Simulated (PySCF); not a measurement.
# AlSbH3F (SMILES [F][AlH][SbH2]): CASSCF(4,5)/LANL08 (core potential)

Aim: the vertical ionisation energy of AlSbH3F at CASSCF(4,5)/LANL08 (core potential), from 2 runs. 

The calculation is run with PySCF 2.14.0.

6 further runs of the same task are left out: 4 for a known fault of the program, 2 set aside as unsound or not needed.

**1. Starting point**

The species is AlSbH3F (6 atoms), meant as a singlet with charge 0. SMILES: `[F][AlH][SbH2]`. Geometry: relaxed at PBE0-D4/def2-TZVP. This is one conformer, not always the lowest.

Bond lengths: F1–Al2 1.653 Å, Al2–Sb3 2.636 Å, Al2–H4 1.582 Å, Sb3–H5 1.710 Å, Sb3–H6 1.709 Å. Angles: F1–Al2–Sb3 116.3°, F1–Al2–H4 116.4°, Sb3–Al2–H4 127.3°, Al2–Sb3–H5 88.3°, Al2–Sb3–H6 87.8°, H5–Sb3–H6 91.6°.

**2. A single-point energy at CASSCF(4,5)/LANL08 (core potential)**

mol.xyz reads:

```xyz
6
AlFH3Sb
F     -1.114600    -1.632400     1.262300
Al    -0.336100    -1.039300    -0.069800
Sb     1.279900     1.003700     0.334800
H     -0.594800    -1.800700    -1.431700
H      0.842100     1.592000    -1.209900
H     -0.034400     1.812900     1.068100
```

job.py reads:

```python
# [F][AlH][SbH2]
from pyscf import gto, scf, mcscf

mol = gto.M(
    atom='mol.xyz',
    ecp={'Al': 'lanl08', 'Sb': 'lanl08'},
    verbose=4,
    charge=0,
    max_memory=1860,
    basis={'default': 'lanl08', 'F': '6-311g**', 'H': '6-311g**'},
)

calc0 = scf.RHF(mol)
calc0.kernel()

cas = mcscf.CASSCF(calc0, 5, 4)
cas.fix_spin_(ss=0.0)
cas.natorb = True
cas.kernel()
e_tot = cas.e_tot
print('E = %.10f Eh' % e_tot)
dip = calc0.dip_moment()
pop, q = calc0.mulliken_pop()
```

On the command line:

```
$ OMP_NUM_THREADS=1 python job.py
```

Standard output:

```text
PySCF version 2.14.0

[... 58 lines left out ...]
converged SCF energy = -108.40332612061
[... 23 lines left out ...]
sorting_mo_energy = False
[... 38 lines left out ...]
1-step CASSCF converged in  12 macro (183 JK  38 micro) steps
[... 2 lines left out ...]
Natural orbital (expansion on meta-Lowdin AOs) in CAS space
[... 14 lines left out ...]
CASSCF energy = -108.434809334913
[... 2 lines left out ...]
Dipole moment(X, Y, Z, Debye):  0.92890,  0.56733, -1.54236
[... 67 lines left out ...]
charge of    5H =     -0.18710
```

It took 12 s on 1 thread of Arm Neoverse V1, shared host; peak memory 0.14 GiB.

**3. The doublet cation at the same level**

mol.xyz is that of step 2.

job.py reads:

```python
from pyscf import gto, scf, mcscf

molecule = gto.Mole()
molecule.atom = 'mol.xyz'
molecule.max_memory = 1860
molecule.verbose = 4
molecule.charge = 1
molecule.basis = {'default': 'lanl08', 'F': '6-311g**', 'H': '6-311g**'}
molecule.spin = 1
molecule.ecp = {'Al': 'lanl08', 'Sb': 'lanl08'}
molecule.build()

mf = scf.ROHF(molecule)
mf.kernel()
if not mf.converged:
    mf = mf.newton().run(mf.mo_coeff, mf.mo_occ)

cas = mcscf.CASSCF(mf, 5, 3)
cas.fix_spin_(ss=0.75)
cas.natorb = True
cas.kernel()
energy = cas.e_tot
print('E(%s) = %.9f' % ('CASSCF', energy))
mf.analyze()
```

On the command line:

```
$ OMP_NUM_THREADS=1 python job.py
```

Standard output:

```text
PySCF version 2.14.0

[... 62 lines left out ...]
converged SCF energy = -108.085800614157
[... 82 lines left out ...]
1-step CASSCF converged in  22 macro (339 JK  73 micro) steps
[... 19 lines left out ...]
CASSCF energy = -108.108950873729
[... 4 lines left out ...]
Nuclear Repulsion Energy =              28.531109981773138
[... 1 line left out ...]
Two-electron Energy =                   68.964620258958305
[... 1 line left out ...]
DFT Exchange-Correlation Energy =      -12.742616030962395
[... 4 lines left out ...]
MO #2   energy= -1.70313986019264  | -1.70389971469854  | -1.70238000567973  occ= 2
[... 2 lines left out ...]
MO #60  energy= 68.5112784556582   | 68.5111720281749   | 68.5113848831415   occ= 0
[... 70 lines left out ...]
WARN: System has nonzero charge 1; the dipole moment is origin-dependent.
Location of origin: [0. 0. 0.]

Dipole moment(X, Y, Z, Debye):  5.30005,  3.21449, -0.75179
```

Wall time 22 s (1 thread of Arm Neoverse V1, shared host); peak memory 0.14 GiB.

**4. Outcome**

Level: CASSCF(4,5)/LANL08 (core potential).

| quantity | value |
| --- | --- |
| singlet AlSbH3F: total energy | -108.43481 Eh |
| singlet AlSbH3F: dipole moment (Hartree–Fock density) | 1.89 D |
| singlet AlSbH3F: HOMO energy (Hartree–Fock orbitals) | -9.30 eV |
| singlet AlSbH3F: LUMO energy (Hartree–Fock orbitals) | 1.05 eV |
| singlet AlSbH3F: HOMO–LUMO gap (Hartree–Fock orbitals) | 10.35 eV |
| doublet cation: total energy | -108.10895 Eh |
| vertical ionisation energy (to the doublet cation) | 8.867 eV |

What this shows: The vertical ionisation energy comes to 8.87 eV (204 kcal/mol).
